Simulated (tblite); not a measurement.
**GFN1-xTB run of C3H7Cl2FSi (SMILES CC(C)[Si](F)(Cl)Cl)**

What is the electrostatic solvation energy at fixed shape (ddCOSMO, ε = 46.7) of C3H7Cl2FSi at GFN1-xTB? 

Program for the calculation: tblite 0.8.0.

3 further runs of the same task are left out: 3 that didn't finish.

## Step 1: The system as given

C3H7Cl2FSi: 14 atoms, total charge 0, spin state singlet. SMILES: `CC(C)[Si](F)(Cl)Cl`. The shape comes from a force field and isn't a relaxed structure. This is one conformer, not always the lowest.

Bond lengths: C1–C2 1.505 Å, C2–C3 1.512 Å, C2–Si4 1.930 Å, Si4–F5 1.563 Å, Si4–Cl6 2.103 Å, Si4–Cl7 2.004 Å, C1–H8 1.116 Å, C1–H9 1.054 Å, C1–H10 1.160 Å, C2–H11 1.116 Å, C3–H12 1.119 Å, C3–H13 1.081 Å, C3–H14 1.127 Å. Some angles: C1–C2–C3 106.4°, C1–C2–Si4 115.7°, C3–C2–Si4 112.1°, C2–Si4–F5 108.0°, C2–Si4–Cl6 107.6°, C2–Si4–Cl7 112.2°, F5–Si4–Cl6 109.0°, F5–Si4–Cl7 113.2°, Cl6–Si4–Cl7 106.7°, C1–C2–H11 109.0°.

## Step 2: Energy and forces at GFN1-xTB

input.xyz

```xyz
14
start geometry
C     -0.891100    -0.304700    -1.164900
C     -0.325100    -0.222300     0.227000
C      0.697800    -1.330000     0.337300
Si     0.404500     1.491900     0.732800
F      0.955700     1.371400     2.190600
Cl    -1.171600     2.884100     0.708900
Cl     1.772600     2.147600    -0.576700
H     -0.157200    -0.029200    -1.959400
H     -1.358300    -1.232300    -1.341700
H     -1.748100     0.471000    -1.256900
H     -1.132500    -0.456300     0.961000
H      1.584100    -1.169600    -0.326000
H      0.238800    -2.282500     0.114000
H      1.117500    -1.368300     1.382800
```

calc.py

```python
# GFN1-xTB energy and gradient
import json
import numpy as np
from tblite.interface import Calculator
from tblite.interface import symbols_to_numbers

symbols = list(map(str, np.loadtxt("input.xyz", skiprows=2, usecols=0, dtype=str, ndmin=1)))
numbers = np.array(symbols_to_numbers(symbols))
positions = np.loadtxt("input.xyz", skiprows=2, usecols=(1, 2, 3), ndmin=2) / 0.529177210903

calculator = Calculator("GFN1-xTB", numbers, positions, charge=0, uhf=0)
sp = calculator.singlepoint()

print(f"Energy: {sp.get('energy') * 27.211386:.8f} eV")
eps = np.atleast_2d(sp.get("orbital-energies")) * 27.211386
occ = np.atleast_2d(sp.get("orbital-occupations"))
filled = occ.sum(axis=0) if eps.shape[0] == 1 else occ[0]
homo = np.nonzero(filled > 0.5)[0].max()
print(f"HOMO {eps[0, homo]:.4f} eV")
if homo + 1 < eps.shape[1]:
    print(f"LUMO {eps[0, homo + 1]:.4f} eV, gap {eps[0, homo + 1] - eps[0, homo]:.4f} eV")
mu = sp.get("dipole") * 2.541746
print(f"Dipole moment: {np.linalg.norm(mu):.4f} D, components " + " ".join(f"{c:.4f}" for c in mu))
q = sp.get("charges")
g = sp.get("gradient")
print("atom     charge      dE/dx        dE/dy        dE/dz   (Eh/bohr)")
for i, s in enumerate(symbols):
    print(f"{s:<2}{i + 1:<3} {q[i]:9.4f} {g[i, 0]:12.7f} {g[i, 1]:12.7f} {g[i, 2]:12.7f}")
print(f"gradient norm {np.linalg.norm(g):.6f} Eh/bohr")
out = {k: np.asarray(sp.get(k)).tolist() for k in ("energy", "gradient", "charges", "dipole", "orbital-energies", "orbital-occupations")}
out.update(symbols=symbols, positions=(positions * 0.529177210903).tolist())
json.dump(out, open("results.json", "w"))
```

The run is started by

```console
python calc.py
```

Standard output:

```text
------------------------------------------------------------
  cycle        total energy    energy error   density error
------------------------------------------------------------
      1     -25.78314204077  -2.5955495E+01   5.5681263E-01
      2     -25.82822417475  -4.5082134E-02   3.2793617E-01
      3     -25.82779882039   4.2535437E-04   3.4938053E-02
      4     -25.82879501823  -9.9619784E-04   1.3140966E-02
      5     -25.82912593249  -3.3091426E-04   5.6353527E-03
      6     -25.82923446971  -1.0853722E-04   3.4345235E-03
      7     -25.82929301625  -5.8546532E-05   6.2502710E-04
      8     -25.82929482266  -1.8064175E-06   2.0426089E-04
      9     -25.82929504901  -2.2634381E-07   8.6110610E-06
------------------------------------------------------------

 total:                                   0.030 sec
Energy: -702.85091769 eV
HOMO -11.7081 eV
LUMO -4.1612 eV, gap 7.5469 eV
Dipole moment: 1.9237 D, components 0.2050 -1.9010 -0.2111
atom     charge      dE/dx        dE/dy        dE/dz   (Eh/bohr)
C 1     -0.0768    0.0278430   -0.0586885    0.0203811
C 2     -0.0679   -0.0019559   -0.0065230   -0.0164495
C 3     -0.0742   -0.0358419    0.0047513   -0.0217976
Si4      0.4767    0.0295312   -0.0221788    0.0182139
F 5     -0.2208   -0.0058186    0.0000805   -0.0110595
Cl6     -0.1441   -0.0171993    0.0155654   -0.0040780
Cl7     -0.0700   -0.0059464    0.0005990   -0.0011872
H 8      0.0225    0.0083311    0.0089729   -0.0115118
H 9      0.0303    0.0048238    0.0252502    0.0074464
H 10     0.0169   -0.0233456    0.0192018   -0.0002313
H 11     0.0333   -0.0028862    0.0010334    0.0075735
H 12     0.0207    0.0147220    0.0027095   -0.0055622
H 13     0.0251   -0.0000602    0.0069683    0.0018733
H 14     0.0280    0.0078031    0.0022580    0.0163889
gradient norm 0.108623 Eh/bohr
```

Run time: 0.4 s. Hardware: 1 thread of Intel Xeon at 2.50GHz (Skylake/Cascade Lake), shared host; peak memory 0.066 GiB.

## Step 3: The charge distribution at GFN1-xTB (ddCOSMO ε = 46.7)

xtb_job.py

```python
import json
import numpy as np
from tblite.interface import Calculator

symbols = ["C", "C", "C", "Si", "F", "Cl", "Cl", "H", "H", "H", "H", "H", "H", "H"]
numbers = np.array([6, 6, 6, 14, 9, 17, 17, 1, 1, 1, 1, 1, 1, 1])
positions = np.array([  # bohr
    [-1.683935, -0.575800, -2.201342],
    [-0.614350, -0.420086, 0.428968],
    [1.318651, -2.513336, 0.637405],
    [0.764394, 2.819282, 1.384791],
    [1.806011, 2.591570, 4.139634],
    [-2.214003, 5.450159, 1.339627],
    [3.349729, 4.058376, -1.089805],
    [-0.297065, -0.055180, -3.702729],
    [-2.566815, -2.328710, -2.535446],
    [-3.303430, 0.890061, -2.375197],
    [-2.140115, -0.862282, 1.816027],
    [2.993515, -2.210224, -0.616051],
    [0.451267, -4.313300, 0.215429],
    [2.111769, -2.585712, 2.613113],
])

xtb = Calculator("GFN1-xTB", numbers, positions, charge=0, uhf=0)
xtb.set("verbosity", 0)
xtb.add("ddX-solvation", 46.7, "cosmo")
xtb.add("bond-orders")
xtb.add("molecular-multipoles")
wfn = xtb.singlepoint()

thr = 0.2
print(f"total energy: {wfn.get('energy') * 2625.4996:.8f} kJ/mol")
eps = np.atleast_2d(wfn.get("orbital-energies")) * 27.211386
occ = np.atleast_2d(wfn.get("orbital-occupations"))
filled = occ.sum(axis=0) if eps.shape[0] == 1 else occ[0]
homo = np.nonzero(filled > 0.5)[0].max()
print("  MO   occupation   energy/eV")
for i in range(max(0, homo - 4), min(eps.shape[1], homo + 5)):
    print(f"{i + 1:4d} {filled[i]:10.4f} {eps[0, i]:12.4f}")
mu = wfn.get("dipole") * 2.541746
print(f"Dipole moment: {np.linalg.norm(mu):.4f} D, components " + " ".join(f"{c:.4f}" for c in mu))
q = wfn.get("charges")
print("atom     charge    atomic energy/Eh")
for i, (s, e) in enumerate(zip(symbols, wfn.get("energies"))):
    print(f"{s:<2}{i + 1:<3} {q[i]:9.4f} {e:14.6f}")
bo = wfn.get("bond-orders")
bo = bo[..., 0] if bo.ndim == 3 else bo
print("Wiberg-Mayer bond orders above {}:".format(thr))
for i in range(len(symbols)):
    for k in range(i):
        if bo[i, k] > thr:
            print(f"  {symbols[k]}{k + 1}-{symbols[i]}{i + 1}  {bo[i, k]:.3f}")
print("traceless quadrupole (xx xy yy xz yz zz, e bohr^2):", np.round(wfn.get("quadrupole"), 4))
out = {k: np.asarray(wfn.get(k)).tolist() for k in ("energy", "gradient", "charges", "dipole", "orbital-energies", "orbital-occupations", "bond-orders", "energies", "quadrupole")}
out.update(symbols=symbols, positions=(positions * 0.529177210903).tolist())
json.dump(out, open("results.json", "w"))
```

The run is started by

```console
python xtb_job.py
```

Standard output:

```text
total energy: -67818.87579833 kJ/mol
  MO   occupation   energy/eV
  18     2.0000     -12.8655
  19     2.0000     -12.6979
  20     2.0000     -12.5765
  21     2.0000     -12.5293
  22     2.0000     -11.5732
  23     0.0000      -4.0790
  24     0.0000      -3.8817
  25     0.0000      -3.6088
  26     0.0000      -3.1363
Dipole moment: 2.0509 D, components 0.2981 -2.0030 -0.3247
atom     charge    atomic energy/Eh
C 1     -0.0764      -2.176985
C 2     -0.0633      -2.138508
C 3     -0.0742      -2.175763
Si4      0.4856      -2.032377
F 5     -0.2328      -5.150954
Cl6     -0.1615      -4.298292
Cl7     -0.0613      -4.257040
H 8      0.0259      -0.516488
H 9      0.0293      -0.516022
H 10     0.0169      -0.514654
H 11     0.0369      -0.506441
H 12     0.0243      -0.516037
H 13     0.0243      -0.517333
H 14     0.0264      -0.513951
Wiberg-Mayer bond orders above 0.2:
  C1-C2  0.999
  C2-C3  0.991
  C2-Si4  0.955
  Si4-F5  1.241
  Si4-Cl6  1.239
  Si4-Cl7  1.390
  C1-H8  0.983
  C1-H9  0.986
  C1-H10  0.978
  C2-H11  0.937
  C3-H12  0.982
  C3-H13  0.985
  C3-H14  0.979
traceless quadrupole (xx xy yy xz yz zz, e bohr^2): [ 1.4687  5.4216 -2.6137  0.3173 -2.6327  1.1451]
```

Run time: 1.1 s. Hardware: 1 thread of Intel Xeon at 2.50GHz (Skylake/Cascade Lake), shared host; peak memory 0.12 GiB.

Atomic charges (e):

```
atom  Mulliken
  C1    -0.076
  C2    -0.063
  C3    -0.074
 Si4    +0.486
  F5    -0.233
 Cl6    -0.162
 Cl7    -0.061
  H8    +0.026
  H9    +0.029
 H10    +0.017
 H11    +0.037
 H12    +0.024
 H13    +0.024
 H14    +0.026
```

## Step 4: Results

At GFN1-xTB:

| quantity | value |
| --- | --- |
| gas phase: total energy | -25.82930 Eh |
| gas phase: dipole moment | 1.92 D |
| gas phase: HOMO energy | -11.71 eV |
| gas phase: LUMO energy | -4.16 eV |
| gas phase: HOMO–LUMO gap | 7.55 eV |
| gas phase: largest force on an atom | 3.501 eV/Å |
| ddCOSMO, ε = 46.7: total energy | -25.83085 Eh |
| ddCOSMO, ε = 46.7: dipole moment | 2.05 D |
| ddCOSMO, ε = 46.7: HOMO energy | -11.57 eV |
| ddCOSMO, ε = 46.7: LUMO energy | -4.08 eV |
| ddCOSMO, ε = 46.7: HOMO–LUMO gap | 7.49 eV |
| ddCOSMO, ε = 46.7: largest force on an atom | 3.504 eV/Å |
| energy change from gas to solvent at fixed shape | -0.042 eV |

The solvent model (ddCOSMO, ε = 46.7) lowers the energy by 0.04 eV (−4.1 kJ/mol) at the same shape. It holds the electrostatic part alone, without cavity or dispersion terms. The largest force (ddCOSMO, ε = 46.7) is 3.50 eV/Å: the shape isn't a stationary point for this species at this level. The largest force (gas phase) is 3.50 eV/Å: the shape isn't a stationary point for this species at this level. Mulliken charges (gas phase) run from -0.22 on F5 to +0.48 on Si4. Mulliken charges (ddCOSMO, ε = 46.7) run from -0.23 on F5 to +0.49 on Si4.
